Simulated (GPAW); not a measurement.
# CuF (P4/mmm) in GPAW: convergence with density grid spacing (A)

Aim: find how far density grid spacing (A) must go before the results for CuF settle, at PBE. This setting moves, with any that are tied to it; all else stays.

Everything below comes from runs of GPAW 26.7.0. Logs are shortened: lines on timing, memory, paths and dates and some standing lists are left out, and cuts for length are marked. The log counts tension as positive stress, the text compression.

## (1) The structure

It takes space group P4/mmm (No. 123, tetragonal). Conventional cell: a = 2.471 Å, b = 2.471 Å, c = 3.417 Å, α = 90.00°, β = 90.00°, γ = 90.00°. Around Cu (site symmetry 4/mmm) lie 8 F at 2.44 Å and 4 Cu at 2.47 Å. F (site symmetry 4/mmm) has 8 Cu at 2.44 Å and 4 F at 2.47 Å as nearest neighbours.

The cell was built by a generator and needn't be a form met in nature.

## (2) With density grid spacing (A) 0.24

File run.py:

```python
from ase.dft.bandgap import bandgap
from ase.io import read, write
from ase.units import GPa
from gpaw import GPAW, PW

atoms = read('POSCAR')

calc = GPAW(mode=PW(800),
            h=0.24,
            xc='PBE',
            kpts={'size': (8, 8, 6), 'gamma': True},
            occupations={'name': 'fermi-dirac', 'width': 0.05},
            nbands=19,
            convergence={'density': 1e-05, 'energy': 1e-05},
            maxiter=100,
            txt='gpaw.txt')
atoms.calc = calc
energy = atoms.get_potential_energy()
forces = atoms.get_forces()
stress = atoms.get_stress()
calc.write('gs.gpw')
write('result.traj', atoms)
print(f'Energy: {energy:.6f} eV')
print('Forces (eV/A):')
print(forces.round(4))
print('Stress (GPa):', (stress / GPa).round(3))
print('Fermi level:', round(calc.get_fermi_level(), 4), 'eV')
print(f'Gap: {bandgap(calc)[0]:.4f} eV, direct: {bandgap(calc, direct=True)[0]:.4f} eV')
```

File POSCAR:

```
CuF
1.0
    2.4710065500      0.0000000000      0.0000000000
    0.0000000000      2.4710065500      0.0000000000
    0.0000000000      0.0000000000      3.4165013900
Cu F
1 1
Direct
    0.0000000000      0.0000000000      0.0000000000
    0.5000000000      0.5000000000      0.5000000000
```

Potentials or basis: GPAW PAW data sets (gpaw-data 1.2.1), pw.

The run is started by

```
OMP_NUM_THREADS=1 python run.py
```

It took 2.4 s on 1 thread of Arm Neoverse V2, shared host; peak memory 0.15 GiB.

The program failed during the run.

## (3) With density grid spacing (A) 0.2

Edit run.py of step 2 so:

```diff
@@ -8,3 +8,3 @@
 calc = GPAW(mode=PW(800),
-            h=0.24,
+            h=0.2,
             xc='PBE',
```

POSCAR is that of step 2.

Potentials or basis: GPAW PAW data sets (gpaw-data 1.2.1), pw.

The run is started by

```
OMP_NUM_THREADS=1 python run.py
```

Run time: 15 s. Hardware: 1 thread of Arm Neoverse V2, shared host; peak memory 0.16 GiB.

What came out:

```
Free energy            : -6.7066 eV
Pressure               : 3.5 GPa
Band gap on the k mesh : none (metal or under the smearing width)
```

## (4) With density grid spacing (A) 0.17

Edit run.py of step 3 so:

```diff
@@ -8,3 +8,3 @@
 calc = GPAW(mode=PW(800),
-            h=0.2,
+            h=0.17,
             xc='PBE',
```

POSCAR is that of step 3.

The run is started by

```
OMP_NUM_THREADS=1 python run.py
```

Wall time 17 s (1 thread of Arm Neoverse V2, shared host); peak memory 0.16 GiB.

What came out:

```yaml
Free_energy: -6.6990 eV
Pressure: 3.2 GPa
Band_gap_on_the_k_mesh: none (metal or under the smearing width)
```

## (5) With density grid spacing (A) 0.15

Edit run.py of step 4 so:

```diff
@@ -8,3 +8,3 @@
 calc = GPAW(mode=PW(800),
-            h=0.17,
+            h=0.15,
             xc='PBE',
```

POSCAR is that of step 4.

The run is started by

```
OMP_NUM_THREADS=1 python run.py
```

Run time: 23 s. Hardware: 1 thread of Arm Neoverse V2, shared host; peak memory 0.16 GiB.

The run converged. Its results:

```
Free energy            : -6.6984 eV
Pressure               : 3.2 GPa
Band gap on the k mesh : none (metal or under the smearing width)
```

## (6) With density grid spacing (A) 0.13

Edit run.py of step 5 so:

```diff
@@ -8,3 +8,3 @@
 calc = GPAW(mode=PW(800),
-            h=0.15,
+            h=0.13,
             xc='PBE',
```

POSCAR is that of step 5.

Potentials or basis: GPAW PAW data sets (gpaw-data 1.2.1), pw.

The run is started by

```
OMP_NUM_THREADS=1 python run.py
```

It took 23 s on 1 thread of Arm Neoverse V2, shared host; peak memory 0.16 GiB.

The run converged. Its results:

| Item | Value |
| --- | --- |
| Free energy | -6.6982 eV |
| Pressure | 3.2 GPa |
| Band gap on the k mesh | none (metal or under the smearing width) |

## (7) With density grid spacing (A) 0.11

Edit run.py of step 6 so:

```diff
@@ -8,3 +8,3 @@
 calc = GPAW(mode=PW(800),
-            h=0.13,
+            h=0.11,
             xc='PBE',
```

POSCAR is that of step 6.

The run is started by

```
OMP_NUM_THREADS=1 python run.py
```

It took 40 s on 1 thread of Arm Neoverse V2, shared host; peak memory 0.18 GiB.

The run converged. Its results:

```
Free energy            : -6.6981 eV
Pressure               : 3.2 GPa
Band gap on the k mesh : none (metal or under the smearing width)
```

## (8) With density grid spacing (A) 0.09

Edit run.py of step 7 so:

```diff
@@ -8,3 +8,3 @@
 calc = GPAW(mode=PW(800),
-            h=0.11,
+            h=0.09,
             xc='PBE',
```

POSCAR is that of step 7.

Potentials or basis: GPAW PAW data sets (gpaw-data 1.2.1), pw.

The run is started by

```
OMP_NUM_THREADS=1 python run.py
```

gpaw.txt:

```text
__  _  _
 | _ |_)|_||  |
 |__||  | ||/\| - 26.7.0

Input parameters:
  mode=PW(ecut=800.0),
  convergence={'density': 1e-05, 'energy': 1e-05},
  h=0.09,
  kpts=MonkhorstPack(size=(8, 8, 6), gamma=True),
  maxiter=100,
  nbands=19,
  occupations=Occupations(name='fermi-dirac', width=0.05),
  xc=XC(name='PBE')

Diagonalizing LCAO Hamiltonian
Converting LCAO to pw mode
   .-----.
  /|     |
 * |     |
 | | F   |
 | .-----.
 |/     /
 Cu----*

Atoms  # Å, Bohr magnetons
|   | symbol |        x |        y |        z |    initial magnetic moments |
|---|--------|----------|----------|----------|-----------------------------|
| 0 |     Cu | 0.000000 | 0.000000 | 0.000000 | ( 0.0000,  0.0000,  0.0000) |
| 1 |      F | 1.235503 | 1.235503 | 1.708251 | ( 0.0000,  0.0000,  0.0000) |

Unit cell  # Å
| periodic |        x |        y |        z |  lengths |    angles |
|----------|----------|----------|----------|----------|-----------|
|      yes | 2.471007 | 0.000000 | 0.000000 | 2.471007 | 90.000000 |
|      yes | 0.000000 | 2.471007 | 0.000000 | 2.471007 | 90.000000 |
|      yes | 0.000000 | 0.000000 | 3.416501 | 3.416501 | 90.000000 |

Number of symmetries: 16
Symmetry operations  # r_c * U_cc + t_c -> r_c
|    | kind |            matrix            |
|----|------|------------------------------|
|  0 |  E   |  1, 0, 0,  0, 1, 0,  0, 0, 1 |
|  1 |  σ   |  1, 0, 0,  0, 1, 0,  0, 0,-1 |
|  2 |  σ   |  1, 0, 0,  0,-1, 0,  0, 0, 1 |
|  3 |  C2  |  1, 0, 0,  0,-1, 0,  0, 0,-1 |
|  4 |  σ   |  0, 1, 0,  1, 0, 0,  0, 0, 1 |
|  5 |  C2  |  0, 1, 0,  1, 0, 0,  0, 0,-1 |
|  6 |  C4  |  0, 1, 0, -1, 0, 0,  0, 0, 1 |
|  7 |  S4  |  0, 1, 0, -1, 0, 0,  0, 0,-1 |
|  8 |  C4  |  0,-1, 0,  1, 0, 0,  0, 0, 1 |
|  9 |  S4  |  0,-1, 0,  1, 0, 0,  0, 0,-1 |
| 10 |  σ   |  0,-1, 0, -1, 0, 0,  0, 0, 1 |
| 11 |  C2  |  0,-1, 0, -1, 0, 0,  0, 0,-1 |
| 12 |  σ   | -1, 0, 0,  0, 1, 0,  0, 0, 1 |
| 13 |  C2  | -1, 0, 0,  0, 1, 0,  0, 0,-1 |
| 14 |  C2  | -1, 0, 0,  0,-1, 0,  0, 0, 1 |
| 15 |  i   | -1, 0, 0,  0,-1, 0,  0, 0,-1 |

BZ-sampling:
  Number of BZ points: 384
  Number of IBZ points: 60

  Monkhorst-Pack size: [8, 8, 6]
  Monkhorst-Pack shift: [0.0625, 0.0625, 0.08333333333333333]

K-points  # in reciprocal-cell coordinates
|     |                                coordinates |     weight |
|-----|--------------------------------------------|------------|
|   0 | (  0.00000000,   0.00000000,   0.00000000) | 0.00260417 |
|   1 | (  0.00000000,   0.00000000,   0.16666667) | 0.00520833 |
|   2 | (  0.00000000,   0.00000000,   0.33333333) | 0.00520833 |
|   3 | (  0.00000000,   0.00000000,   0.50000000) | 0.00260417 |
|   4 | (  0.12500000,   0.00000000,   0.00000000) | 0.01041667 |
|   5 | (  0.12500000,   0.00000000,   0.16666667) | 0.02083333 |
|   6 | (  0.12500000,   0.00000000,   0.33333333) | 0.02083333 |
|   7 | (  0.12500000,   0.00000000,   0.50000000) | 0.01041667 |
|   8 | (  0.12500000,   0.12500000,   0.00000000) | 0.01041667 |
|   9 | (  0.12500000,   0.12500000,   0.16666667) | 0.02083333 |
| ... |                                            |            |
|  59 | (  0.50000000,   0.50000000,   0.50000000) | 0.00260417 |

Plane wave coefficients: 1096
Cutoff: 800.0 eV

Spin-components: 1 (collinear spins)
Bands:           19
Projectors:      11
Spin-degeneracy: 2
Datatype:        complex128

Parallelization:
  kpt:    1
  domain: 1
  band:   1

Density:
  Valence electrons: 18.0
  Components: 1
  Grid points: [28 28 40]
  Charge: 0.0  # |e|

Potential:
  Grid points: [28 28 40]

species:
  Cu:
    name:    Copper
    Z:       29.0
    valence: 11
    core:    18
    charge:  0.0  # [|e|]
    compensation charges:
      type: gauss
      rc: 0.33  # [Å]
      lmax: 2
    cutoffs:
      filter: 2.06  # [Å]
      core: 2.43  # [Å]
    projectors
    | kind |    occ | energy [eV] | rcut [Å] |
    |------|--------|-------------|----------|
    |   4s |  1.000 |      -4.609 |    1.164 |
    |   4p |  0.000 |      -0.698 |    1.164 |
    |   3d | 10.000 |      -5.039 |    1.058 |
    |    s |        |      22.603 |    1.164 |
    |    p |        |      26.513 |    1.164 |
    |    d |        |      22.172 |    1.058 |

    Using partial waves for Cu as LCAO basis

  F:
    name:    Fluorine
    Z:       9.0
    valence: 7
    core:    2
    charge:  0.0  # [|e|]
    compensation charges:
      type: gauss
      rc: 0.20  # [Å]
      lmax: 2
    cutoffs:
      filter: 1.14  # [Å]
      core: 0.74  # [Å]
    projectors
    | kind |    occ | energy [eV] | rcut [Å] |
    |------|--------|-------------|----------|
    |   2s |  2.000 |     -29.898 |    0.635 |
    |   2p |  5.000 |     -11.110 |    0.635 |
    |    s |        |      -2.687 |    0.635 |
    |    p |        |      16.102 |    0.635 |
    |    d |        |       0.000 |    0.635 |

    Using partial waves for F as LCAO basis

Reference energy: -47735.532626  # eV

eigensolver:
  PPCG
  Converge bands: occupied
  niter=2

density mixing:
  MSR1-Mixer
  Pratt-step length: 0.05
  Maximum mixing coefficient: 0.75
  Old densities: 10
  SVD Regularization: 0.005
  Good broyden scale: 1.0
  Trust region scale: 1.0
  Backstep threshold: 4.0
  History deletion threshold: 6.0
  Fourier metric: weight=20.0, sigma=0.015

occupation numbers:
  Fermi-Dirac:
    width: 0.0500  # eV

poisson solver:
  ecut: 6400.0  # eV

xc functional:
  name: PBE with 2 nearest neighbor stencil

convergence criteria:
- Maximum integral of absolute [dens]ity change: 1e-05 electrons / valence electron
- Maximum [total energy] change in last 3 cyles: 1e-05 eV / valence electron
- Maximum integral of absolute [eigenst]ate change: 4e-08 eV^2 / valence electron
maximum number of iterations: 100

SCF iterations
|iter     | |      energy | eigst |  dens |
|---------|-|-------------|-------|-------|
|iter:   1| |   -7.968307 | -0.45 |       |
|iter:   2| |   -7.436323 | -2.38 | -1.11 |
|iter:   3| |   -6.745847 | -1.64 | -1.22 |
|iter:   4| |   -6.711626 | -3.32 | -1.65 |
|iter:   5| |   -6.697745 | -3.42 | -1.83 |
|iter:   6| |   -6.696732 | -3.99 | -2.28 |
|iter:   7| |   -6.696749 | -5.32 | -3.01 |
|iter:   8| |   -6.696762c| -6.10 | -3.49 |
|iter:   9| |   -6.696761c| -7.95c| -4.15 |
|iter:  10| |   -6.696760c| -8.10c| -4.46 |
|iter:  11| |   -6.696760c| -8.67c| -5.28c|

Converged in 11 steps
Energy contributions relative to reference atoms: (reference = -47735.532626)

Energy contributions:
  Kinetic:           7.062868
  Coulomb:          -7.086317
  Zero:              0.113064
  External:          0.000000
  Xc:               -6.785133
  Entropy:          -0.002484
  Spinorbit:         0.000000
  ----------------------------
  Free energy:      -6.698002
  Extrapolated:     -6.696760

dipole moment: (-5.202939, -5.202939, -7.193768)  # |e|*Ang

Fermi level: 5.171
Eigenvalues  # (at kpt = [0.000, 0.000, 0.000])
| band index |      eig [eV] | occ [0-2] |
|------------|---------------|-----------|
|          0 |       -18.126 |     2.000 |
|        ... |               |           |
|          2 |         1.526 |     2.000 |
|          3 |         2.573 |     2.000 |
|          4 |         2.573 |     2.000 |
|          5 |         2.575 |     2.000 |
|          6 |         4.371 |     2.000 |
|          7 |         4.594 |     2.000 |
[... 9 lines left out ...]
|         17 |        35.699 |     0.000 |
|         18 |        36.094 |     0.000 |

No gap
No difference between direct/indirect transitions

Forces  # eV/Ang
|       x |       y |       z |
|---------|---------|---------|
| 0.00000 | 0.00000 | 0.00000 |  # Cu   0
| 0.00000 | 0.00000 | 0.00000 |  # F    1

Stress tensor  # eV/Ang^3
|         x |         y |        z |
|-----------|-----------|----------|
| -0.067941 |  0.000000 | 0.000000 |
|  0.000000 | -0.067941 | 0.000000 |
|  0.000000 |  0.000000 | 0.076655 |

# Writing to gs.gpw (mode='')
```

stdout:

```text
Energy: -6.696760 eV
Forces (eV/A):
[[0. 0. 0.]
 [0. 0. 0.]]
Stress (GPa): [-10.885 -10.885  12.282   0.      0.      0.   ]
Fermi level: 5.1712 eV
Gap: 0.0000 eV, direct: 0.0000 eV
```

Run time: 61 s. Hardware: 1 thread of Arm Neoverse V2, shared host; peak memory 0.21 GiB.

Results:

```
Free energy            : -6.6980 eV
Pressure               : 3.2 GPa
Band gap on the k mesh : none (metal or under the smearing width)
```

## (9) The series at a glance

| density grid spacing (A) | energy less the tightest run, at zero smearing (meV/atom) | pressure (GPa) | SCF cycles | CPU time (s) | peak memory (GiB) |
| --- | --- | --- | --- | --- | --- |
| 0.24 | crashed | - | - | - | - |
| 0.2 | -4.31 | 3.49 | 11 | 15 | 0.16 |
| 0.17 | -0.52 | 3.22 | 11 | 17 | 0.16 |
| 0.15 | -0.18 | 3.17 | 11 | 23 | 0.16 |
| 0.13 | -0.11 | 3.17 | 11 | 23 | 0.16 |
| 0.11 | -0.04 | 3.16 | 11 | 40 | 0.18 |
| 0.09 | 0.00 | 3.16 | 11 | 61 | 0.21 |

Against the tightest run, the energy stays within 1 meV/atom from 0.17 on; the pressure stays within 0.1 GPa from 0.17 on. The tightest run that finished is the yardstick and may itself not be fully converged.

Caveats: with this Cu data set, volumes or pressures lay over 1.5 % or 2 GPa off other programs in two to four cells of ten; the run has no spin polarisation; semilocal functionals often make such compounds metallic where correlation or magnetic order opens a gap, which also shifts bond lengths.
